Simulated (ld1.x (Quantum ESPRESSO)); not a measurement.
# Pseudopotential generation for zinc: ultrasoft, PBEsol

Aim: build the potential from the settings below, then test how well it stands in for the atom: other configurations, scattering, ghost states and the plane-wave cutoff that it needs.

Method: ld1.x (Quantum ESPRESSO) 7.5, PBEsol, scalar-relativistic.

## Step 1: The atom and the settings

The settings as typed:

```
element                 : zinc (Zn, Z = 30)
type                    : ultrasoft
frozen core             : [Ne]
valence charge          : 20
reference configuration : 3s2 3p6 3d10 4s1 4p0 (charge +1)
partial waves           : 3s (bound): rcut 1.10, rcutus 1.35 bohr; 4s (bound): rcut 1.10, rcutus 1.35 bohr; 3p (bound): rcut 1.00, rcutus 1.25 bohr; 4p (bound, empty): rcut 1.00, rcutus 1.25 bohr; 3d (bound): rcut 1.15, rcutus 1.55 bohr; 3d channel at 1.7 Ry: rcut 1.15, rcutus 1.55 bohr
local potential         : all-electron potential smoothed inside 1.40 bohr (lloc = -1)
core correction         : not asked for
augmentation charge     : built from norm-conserving waves at rcut, not smoothed further
```

The nodes and maxima of the atom's own shells, from an earlier all-electron run, set the scale for the radii.

All-electron outer shells of the reference configuration (PBEsol, scalar-relativistic, ld1.x):

| shell | level (eV) | outermost node (bohr) | outermost maximum (bohr) |
| --- | --- | --- | --- |
| 2s | -1166.78 | 0.07 | 0.19 |
| 2p | -1012.99 | – | 0.15 |
| 3s | -138.59 | 0.28 | 0.59 |
| 3p | -92.94 | 0.25 | 0.59 |
| 3d | -19.79 | – | 0.57 |
| 4s | -13.99 | 0.84 | 1.99 |
| 4p | -7.71 | 0.92 | 2.52 |

## Step 2: The generation run

File Zn.in:

```
 &input
   title='Zn', zed=30., rel=1, dft='PBESOL', iswitch=3,
   config='[Ar] 3d10 4s1 4p0',
   nld=3, rlderiv=1.70, eminld=-12.0, emaxld=5.0, deld=0.04
 /
 &inputp
   pseudotype=3, tm=.true., lloc=-1, rcloc=1.40,
   nlcc=.false.,
   file_pseudopw='Zn.UPF', file_wfcaegen='ae.wfc', file_wfcncgen='nc.wfc', file_beta='beta', file_chi='chi', file_wfcusgen='us.wfc'
 /
6
3S  1  0   2.00   0.00  1.10  1.35  0.0
4S  2  0   1.00   0.00  1.10  1.35  0.0
3P  2  1   6.00   0.00  1.00  1.25  0.0
4P  3  1   0.00   0.00  1.00  1.25  0.0
3D  3  2  10.00   0.00  1.15  1.55  0.0
3D  3  2   0.00   1.70  1.15  1.55  0.0
 &test
   configts(1)='3s2 3p6 3d10 4s1 4p0'
 /
```

Started as:

```bash
$ ld1.x < Zn.in > Zn.out
```

What the program wrote to Zn.out (without the banner and most projector matrices):

```text
     Program LD1 v.7.5
     --------------------------- All-electron run ----------------------------

     Zn
     scalar relativistic calculation

     atomic number is 30.00
     dft =PBESOL   lsd =0 sic =0 latt =0  beta=0.20 tr2=1.0E-14
     Exchange-correlation= PBESOL
                           (   1   4  10   8   0   0   0)
     mesh =1201 r(mesh) =  99.36527 a.u. xmin = -7.00 dx = 0.01250
     1 Ry =  13.60569312 eV, c = 137.03599908

     n l     nl                  e(Ry)          e(Ha)          e(eV)
     1 0     1S 1( 2.00)      -700.2181      -350.1091     -9526.9528
     2 0     2S 1( 2.00)       -85.7570       -42.8785     -1166.7835
     2 1     2P 1( 6.00)       -74.4532       -37.2266     -1012.9877
     3 0     3S 1( 2.00)       -10.1865        -5.0933      -138.5949
     3 1     3P 1( 6.00)        -6.8311        -3.4156       -92.9424
     3 2     3D 1(10.00)        -1.4547        -0.7273       -19.7920
     4 0     4S 1( 1.00)        -1.0279        -0.5139       -13.9846
     4 1     4P 1( 0.00)        -0.5666        -0.2833        -7.7086

     final scf error:  3.9E-15 reached in  28 iterations

     Etot =   -3588.475779 Ry,   -1794.237890 Ha,  -48823.700232 eV

     Ekin =    3645.269627 Ry,    1822.634813 Ha,   49596.419889 eV
     Encl =   -8630.348858 Ry,   -4315.174429 Ha, -117421.878106 eV
     Eh   =    1536.321844 Ry,     768.160922 Ha,   20902.723551 eV
     Exc  =    -139.718392 Ry,     -69.859196 Ha,   -1900.965567 eV

     normalization and overlap integrals

     s(1S/1S) =  1.000000  <r> =   0.0503  <r2> =    0.0034  r(max) =   0.0329
     s(2S/2S) =  1.000000  <r> =   0.2264  <r2> =    0.0604  r(max) =   0.1894
     s(2P/2P) =  1.000000  <r> =   0.1984  <r2> =    0.0482  r(max) =   0.1513
     s(3S/3S) =  1.000000  <r> =   0.6819  <r2> =    0.5376  r(max) =   0.5908
     s(3P/3P) =  1.000000  <r> =   0.7141  <r2> =    0.6030  r(max) =   0.5908
     s(3D/3D) =  1.000000  <r> =   0.8969  <r2> =    1.0764  r(max) =   0.5691
     s(4S/4S) =  1.000000  <r> =   2.3903  <r2> =    6.5813  r(max) =   1.9864
     s(4P/4P) =  1.000000  <r> =   3.1352  <r2> =   11.4580  r(max) =   2.5189

     ------------------------ End of All-electron run ------------------------

     --------------------- Generating US pseudopotential ---------------------

      Generating local potential from pseudized AE potential:
      Matching radius rcloc =   1.4000

      Local pseudo, rcloc= 1.417 Estimated cut-off energy=    11.96 Ry

      Wfc   3S  rcut= 1.104  Using Troullier-Martins method
      Wfc-us  3S rcutus= 1.348  Estimated cut-off energy=    30.97 Ry

      Wfc   4S  rcut= 1.104  Using Troullier-Martins method
      Wfc-us  4S rcutus= 1.348  Estimated cut-off energy=    64.07 Ry

      Wfc   3P  rcut= 0.999  Using Troullier-Martins method
      Wfc-us  3P rcutus= 1.251  Estimated cut-off energy=    54.30 Ry

      Wfc   4P  rcut= 0.999  Using Troullier-Martins method
      Wfc-us  4P rcutus= 1.251  Estimated cut-off energy=   102.61 Ry

      Wfc   3D  rcut= 1.160  Using Troullier-Martins method
      Wfc-us  3D rcutus= 1.566  Estimated cut-off energy=    47.97 Ry

      Wfc   3D  rcut= 1.160  Using Troullier-Martins method
      Wfc-us  3D rcutus= 1.566  Estimated cut-off energy=    40.58 Ry

     ------------------- End of pseudopotential generation -------------------

     [... the all-electron block is printed once more ...]


     Computing logarithmic derivative in   1.69905

       Warning: n=2, l=1 expected 0 nodes, found 1
       Setting wfc to zero for this iteration
       (This warning will only be printed once per wavefunction)

     Computing logarithmic derivative in   1.69905
     Computing the partial wave expansion
     R is outside the sphere for l=    0 j= 0.00
     R is outside the sphere for l=    0 j= 0.00
     R is outside the sphere for l=    1 j= 0.00
     R is outside the sphere for l=    1 j= 0.00
     R is outside the sphere for l=    2 j= 0.00
     R is outside the sphere for l=    2 j= 0.00

     ---------------------- Testing the pseudopotential ----------------------

     Zn
     scalar relativistic calculation

     atomic number is 30.00   valence charge is 20.00
     dft =PBESOL   lsd =0 sic =0 latt =0  beta=0.20 tr2=1.0E-14
     mesh =1201 r(mesh) =  99.36527 xmin = -7.00 dx = 0.01250

     n l     nl             e AE (Ry)        e PS (Ry)    De AE-PS (Ry)
     1 0     3S   1( 2.00)      -10.18654      -10.32951        0.14297  !
     2 1     3P   1( 6.00)       -6.83114       -6.97320        0.14206  !
     3 2     3D   1(10.00)       -1.45468       -1.58616        0.13148  !
     2 0     4S   1( 1.00)       -1.02785       -0.83748       -0.19038  !
     3 1     4P   1( 0.00)       -0.56657       -0.54392       -0.02265  !

     eps = 7.9E-15  iter = 33

     Etot =   -3588.475779 Ry,   -1794.237890 Ha,  -48823.700232 eV
     Etotps =  -447.323033 Ry,    -223.661516 Ha,   -6086.139913 eV

     Ekin =      71.741150 Ry,      35.870575 Ha,     976.088076 eV
     Encl =    -884.005162 Ry,    -442.002581 Ha,  -12027.502951 eV
     Ehrt =     380.644622 Ry,     190.322311 Ha,    5178.933920 eV
     Ecxc =     -40.199837 Ry,     -20.099919 Ha,    -546.946650 eV
     Epseu=      24.496194 Ry,      12.248097 Ha,     333.287692 eV

     ---------------------- End of pseudopotential test ----------------------
```

Wall time 2.2 s (1 thread of Neoverse-V2, shared host). (Generation and the later configuration tests together.)

Partial waves on a coarse radial grid (AE all-electron, PS pseudo):

| r (bohr) | 3d AE | 3d PS |
| --- | --- | --- |
| 0.078 | 0.0705 | 0.0011 |
| 0.155 | 0.2928 | 0.0085 |
| 0.232 | 0.5529 | 0.0276 |
| 0.310 | 0.7727 | 0.0623 |
| 0.388 | 0.9232 | 0.1140 |
| 0.465 | 1.0065 | 0.1805 |
| 0.542 | 1.0380 | 0.2587 |
| 0.620 | 1.0324 | 0.3445 |
| 0.698 | 1.0023 | 0.4301 |
| 0.775 | 0.9583 | 0.5078 |
| 0.852 | 0.9066 | 0.5726 |
| 0.930 | 0.8508 | 0.6206 |
| 1.008 | 0.7945 | 0.6482 |
| 1.085 | 0.7399 | 0.6555 |
| 1.162 | 0.6874 | 0.6448 |
| 1.240 | 0.6370 | 0.6194 |
| 1.318 | 0.5895 | 0.5843 |
| 1.395 | 0.5457 | 0.5449 |
| 1.472 | 0.5048 | 0.5049 |
| 1.550 | 0.4664 | 0.4664 |
| 1.628 | 0.4307 | 0.4307 |
| 1.705 | 0.3981 | 0.3981 |
| 1.782 | 0.3680 | 0.3680 |
| 1.860 | 0.3397 | 0.3397 |
| 1.938 | 0.3135 | 0.3135 |
| 2.015 | 0.2897 | 0.2897 |

## Step 3: Transferability test

File Zn.test.in:

```
 &input
   title='Zn', zed=30., rel=1, dft='PBESOL', iswitch=2,
   config='[Ar] 3d10 4s1 4p0'
 /
 &test
   file_pseudo='Zn.UPF', nconf=8,
   configts(1)='3s2 3p6 3d10 4s1 4p0',
   configts(2)='3s2 3p6 3d10 4s2 4p0',
   configts(3)='3s2 3p6 3d10 4s0 4p0',
   configts(4)='3s2 3p6 3d9 4s0 4p0',
   configts(5)='3s2 3p6 3d8 4s0 4p0',
   configts(6)='3s2 3p6 3d10 4s0 4p2',
   configts(7)='3s2 3p6 3d9 4s2 4p1',
   configts(8)='3s2 3p6 3d10 4s0 4p1'
 /
```

Started as:

```bash
$ ld1.x < Zn.test.in > Zn.test.out
```

Zn.test.out, the pseudopotential blocks, each with the warnings that came before it:

```text
     Warning: n=2, l=1 expected 0 nodes, found 1
     ---------------------- Testing the pseudopotential ----------------------

     Zn
     scalar relativistic calculation

     atomic number is 30.00   valence charge is 20.00
     dft =PBESOL   lsd =0 sic =0 latt =0  beta=0.20 tr2=1.0E-14
     mesh =1201 r(mesh) =  99.36527 xmin = -7.00 dx = 0.01250

     n l     nl             e AE (Ry)        e PS (Ry)    De AE-PS (Ry)
     1 0     3S   1( 2.00)      -10.18654      -10.32951        0.14297  !
     2 1     3P   1( 6.00)       -6.83114       -6.97320        0.14206  !
     3 2     3D   1(10.00)       -1.45468       -1.58616        0.13148  !
     2 0     4S   1( 1.00)       -1.02785       -0.83748       -0.19038  !
     3 1     4P   1( 0.00)       -0.56657       -0.54392       -0.02265  !

     eps = 8.4E-15  iter =108

     Etot =   -3588.475779 Ry,   -1794.237890 Ha,  -48823.700231 eV
     Etotps =  -447.323033 Ry,    -223.661516 Ha,   -6086.139912 eV

     Ekin =      71.741150 Ry,      35.870575 Ha,     976.088076 eV
     Encl =    -884.005162 Ry,    -442.002581 Ha,  -12027.502951 eV
     Ehrt =     380.644622 Ry,     190.322311 Ha,    5178.933919 eV
     Ecxc =     -40.199837 Ry,     -20.099919 Ha,    -546.946650 eV
     Epseu=      24.496194 Ry,      12.248097 Ha,     333.287693 eV

     ---------------------- End of pseudopotential test ----------------------

     Warning: n=3, l=2 expected 0 nodes, found 1
     ---------------------- Testing the pseudopotential ----------------------

     Zn
     [...]
     n l     nl             e AE (Ry)        e PS (Ry)    De AE-PS (Ry)
     1 0     3S   1( 2.00)       -9.47565       -9.72812        0.25248  !
     2 1     3P   1( 6.00)       -6.11918       -6.36998        0.25080  !
     3 2     3D   1(10.00)       -0.74737       -0.98224        0.23487  !
     2 0     4S   1( 2.00)       -0.44082       -0.35562       -0.08520  !
     3 1     4P   1( 0.00)       -0.07904       -0.10275        0.02371  !

     eps = 8.6E-15  iter = 42

     Etot =   -3589.203378 Ry,   -1794.601689 Ha,  -48833.599715 eV
     Etotps =  -447.914919 Ry,    -223.957459 Ha,   -6094.192928 eV
     dEtot_ae =      -0.727599 Ry
     dEtot_ps =      -0.591886 Ry,   Delta E=      -0.135713 Ry

     [...]
     ---------------------- End of pseudopotential test ----------------------

     ---------------------- Testing the pseudopotential ----------------------

     Zn
     [...]
     n l     nl             e AE (Ry)        e PS (Ry)    De AE-PS (Ry)
     1 0     3S   1( 2.00)      -11.00698      -11.01435        0.00737  !
     2 1     3P   1( 6.00)       -7.65251       -7.66093        0.00842  !
     3 2     3D   1(10.00)       -2.26633       -2.27347        0.00714  !
     2 0     4S   1( 0.00)       -1.67795       -1.35214       -0.32581  !
     3 1     4P   1( 0.00)       -1.13417       -1.01301       -0.12116  !

     eps = 4.1E-15  iter = 32

     Etot =   -3587.127202 Ry,   -1793.563601 Ha,  -48805.351898 eV
     Etotps =  -446.229274 Ry,    -223.114637 Ha,   -6071.258571 eV
     dEtot_ae =       1.348578 Ry
     dEtot_ps =       1.093758 Ry,   Delta E=       0.254819 Ry

     [...]
     ---------------------- End of pseudopotential test ----------------------

     Warning: n=1, l=0 expected 0 nodes, found 1
     Warning: n=3, l=1 expected 1 nodes, found 2
     ---------------------- Testing the pseudopotential ----------------------

     Zn
     [...]
     n l     nl             e AE (Ry)        e PS (Ry)    De AE-PS (Ry)
     1 0     3S   1( 2.00)      -12.54750      -12.78903        0.24153  !
     2 1     3P   1( 6.00)       -9.17772       -9.39828        0.22055  !
     3 2     3D   1( 9.00)       -3.72556       -3.89669        0.17113  !
     2 0     4S   1( 0.00)       -2.59338       -2.11945       -0.47393  !
     3 1     4P   1( 0.00)       -1.93722       -1.93722        0.00000

     eps = 6.5E-15  iter = 86

     Etot =   -3584.149866 Ry,   -1792.074933 Ha,  -48764.843178 eV
     Etotps =  -443.165284 Ry,    -221.582642 Ha,   -6029.570864 eV
     dEtot_ae =       4.325914 Ry
     dEtot_ps =       4.157748 Ry,   Delta E=       0.168165 Ry

     [...]
     ---------------------- End of pseudopotential test ----------------------

     ---------------------- Testing the pseudopotential ----------------------

     Zn
     [...]
     n l     nl             e AE (Ry)        e PS (Ry)    De AE-PS (Ry)
     1 0     3S   1( 2.00)      -14.28922      -14.76979        0.48057  !
     2 1     3P   1( 6.00)      -10.90032      -11.33547        0.43515  !
     3 2     3D   1( 8.00)       -5.38835       -5.71654        0.32820  !
     2 0     4S   1( 0.00)       -3.61692       -2.96618       -0.65074  !
     3 1     4P   1( 0.00)       -2.85998       -2.85998        0.00000

     eps = 5.4E-15  iter = 83

     Etot =   -3579.609029 Ry,   -1789.804514 Ha,  -48703.061946 eV
     Etotps =  -438.371001 Ry,    -219.185501 Ha,   -5964.341314 eV
     dEtot_ae =       8.866750 Ry
     dEtot_ps =       8.952032 Ry,   Delta E=      -0.085281 Ry

     [...]
     ---------------------- End of pseudopotential test ----------------------

     ---------------------- Testing the pseudopotential ----------------------

     Zn
     [...]
     n l     nl             e AE (Ry)        e PS (Ry)    De AE-PS (Ry)
     1 0     3S   1( 2.00)       -9.77825       -9.90187        0.12362  !
     2 1     3P   1( 6.00)       -6.42258       -6.54514        0.12256  !
     3 2     3D   1(10.00)       -1.04286       -1.15928        0.11642  !
     2 0     4S   1( 0.00)       -0.62447       -0.45770       -0.16677  !
     3 1     4P   1( 2.00)       -0.21070       -0.20107       -0.00963  !

     eps = 7.8E-15  iter =137

     Etot =   -3588.424042 Ry,   -1794.212021 Ha,  -48822.996307 eV
     Etotps =  -447.416580 Ry,    -223.708290 Ha,   -6087.412681 eV
     dEtot_ae =       0.051737 Ry
     dEtot_ps =      -0.093547 Ry,   Delta E=       0.145284 Ry

     [...]
     ---------------------- End of pseudopotential test ----------------------
```

2 tests gave no usable energy difference (3s2 3p6 3d9 4s2 4p1; 3s2 3p6 3d10 4s0 4p1); the test run stopped with "negative rho".

Excitation and ionisation energies from 3s2 3p6 3d10 4s1 4p0, with the error of the potential. A star marks tests that logged a warning.

```csv
valence configuration,charge,ΔE all-electron (eV),error AE − PS (meV)
3s2 3p6 3d10 4s2 4p0 *,0,-9.899,-1846
3s2 3p6 3d10 4s0 4p0,+2,18.348,+3467
3s2 3p6 3d9 4s0 4p0 *,+3,58.857,+2288
3s2 3p6 3d8 4s0 4p0,+4,120.638,-1160
3s2 3p6 3d10 4s0 4p2,0,0.704,+1977
```

## Step 4: Logarithmic derivatives

Taken from the files of the generation run. The phase is arctan(r·u′/u) with u = r·R, unwrapped, with energies in Ry. A pole is an energy at which the radial function vanishes at the test radius. The pseudo phase is shifted by a multiple of π to meet the all-electron one at the reference energy. Levels narrower than the energy grid can be missing from the poles. The last column is the largest difference on the grid between −1 and +1 Ry.

| channel | radius (bohr) | reference (Ry) | poles AE | poles PS | window around the reference with phases within 0.05 rad (Ry) | largest difference near zero (rad) |
| --- | --- | --- | --- | --- | --- | --- |
| s | 1.70 | -1.03 | -10.10 | -10.24 | not even at the reference energy | 1.569 |
| p | 1.70 | -0.57 | -6.67 | -6.81, 0.72 | not even at the reference energy | 2.316 |
| d | 1.70 | -1.45 | -0.96 | -0.95 | not even at the reference energy | 0.151 |

Phases (rad) along the scan:

| E (Ry) | p AE | p PS | s AE | s PS |
| --- | --- | --- | --- | --- |
| -12.00 | 1.383 | 1.384 | 1.365 | 1.367 |
| -11.52 | 1.377 | 1.379 | 1.353 | 1.353 |
| -11.04 | 1.371 | 1.373 | 1.331 | 1.326 |
| -10.56 | 1.365 | 1.367 | 1.253 | 1.159 |
| -10.08 | 1.357 | 1.359 | -1.594 | -1.671 |
| -9.60 | 1.348 | 1.350 | -1.732 | -1.737 |
| -9.12 | 1.336 | 1.339 | -1.761 | -1.758 |
| -8.64 | 1.321 | 1.323 | -1.778 | -1.772 |
| -8.16 | 1.297 | 1.297 | -1.791 | -1.783 |
| -7.68 | 1.250 | 1.237 | -1.803 | -1.793 |
| -7.20 | 1.047 | 0.723 | -1.816 | -1.803 |
| -6.72 | -1.526 | -1.626 | -1.830 | -1.813 |
| -6.24 | -1.720 | -1.730 | -1.845 | -1.825 |
| -5.76 | -1.770 | -1.767 | -1.861 | -1.837 |
| -5.28 | -1.799 | -1.790 | -1.881 | -1.850 |
| -4.80 | -1.822 | -1.809 | -1.903 | -1.864 |
| -4.32 | -1.845 | -1.827 | -1.931 | -1.881 |
| -3.84 | -1.868 | -1.844 | -1.964 | -1.899 |
| -3.36 | -1.893 | -1.863 | -2.006 | -1.921 |
| -2.88 | -1.923 | -1.883 | -2.061 | -1.946 |
| -2.40 | -1.959 | -1.905 | -2.135 | -1.975 |
| -1.92 | -2.003 | -1.931 | -2.239 | -2.010 |
| -1.44 | -2.060 | -1.962 | -2.394 | -2.053 |
| -0.96 | -2.136 | -1.998 | -2.634 | -2.106 |
| -0.48 | -2.244 | -2.044 | -2.995 | -2.172 |
| 0.00 | -2.404 | -2.104 | -3.440 | -2.259 |
| 0.48 | -2.649 | -2.212 | -3.829 | -2.373 |
| 0.96 | -3.011 | -5.328 | -4.095 | -2.526 |
| 1.44 | -3.449 | -5.478 | -4.266 | -2.731 |
| 1.92 | -3.827 | -5.644 | -4.381 | -2.991 |
| 2.40 | -4.087 | -5.863 | -4.462 | -3.287 |
| 2.88 | -4.256 | -6.144 | -4.521 | -3.573 |
| 3.36 | -4.370 | -6.461 | -4.567 | -3.811 |
| 3.84 | -4.451 | -6.760 | -4.604 | -3.993 |
| 4.32 | -4.510 | -7.001 | -4.634 | -4.128 |
| 4.80 | -4.556 | -7.180 | -4.660 | -4.230 |

## Step 5: Cutoff and ghost test in a Bessel basis

This step uses the generator's waves and projectors in a separate script. Basis: spherical Bessel functions vanishing at 20 bohr, q² up to the cutoff; potential fixed at the reference.

Even at 400 Ry an occupied level stays 2716 mRy from its reference, so no cutoffs are read; the levels have long settled, so the basis size isn't the cause: the level found isn't the valence state, or the test fails for this file. The ghost test is not conclusive.

## Step 6: What came out

```
                                                quantity                                                   value
                                                 cutoffs                                          not determined
                                            bound ghosts                                          not determined
                       largest miss of a reference level                                           2590 meV (4s)
                            largest test error (AE − PS)  +3467 meV, for 3s2 3p6 3d10 4s0 4p0 (2 tests unsolved)
largest phase difference near zero energy, channels read                                               2.316 rad
         lowest eigenvalue of the overlap (Bessel basis)                                               0.040 (s)
```

In words: Already in the reference configuration the 4s level is off by 2590 meV. The worst unpolarised test, 3s2 3p6 3d10 4s0 4p0, is off by 3467 meV on 18.3 eV; by total energies transferability rates as poor. The test run broke off, so later configurations gave nothing; the verdict rests on few tests. Even at 400 Ry an occupied level stays 2716 mRy from its reference, so no cutoffs are read; the levels have long settled, so the basis size isn't the cause: the level found isn't the valence state, or the test fails for this file. Ghosts could not be judged. Of the channels read, p scatters worst near zero energy, by up to 2.32 rad. The pseudo curves have a pole with no partner nearby in the atom's: p at 0.72 Ry. At positive energy that is a spurious or a displaced resonance. All of this concerns the isolated atom, not yet a solid.
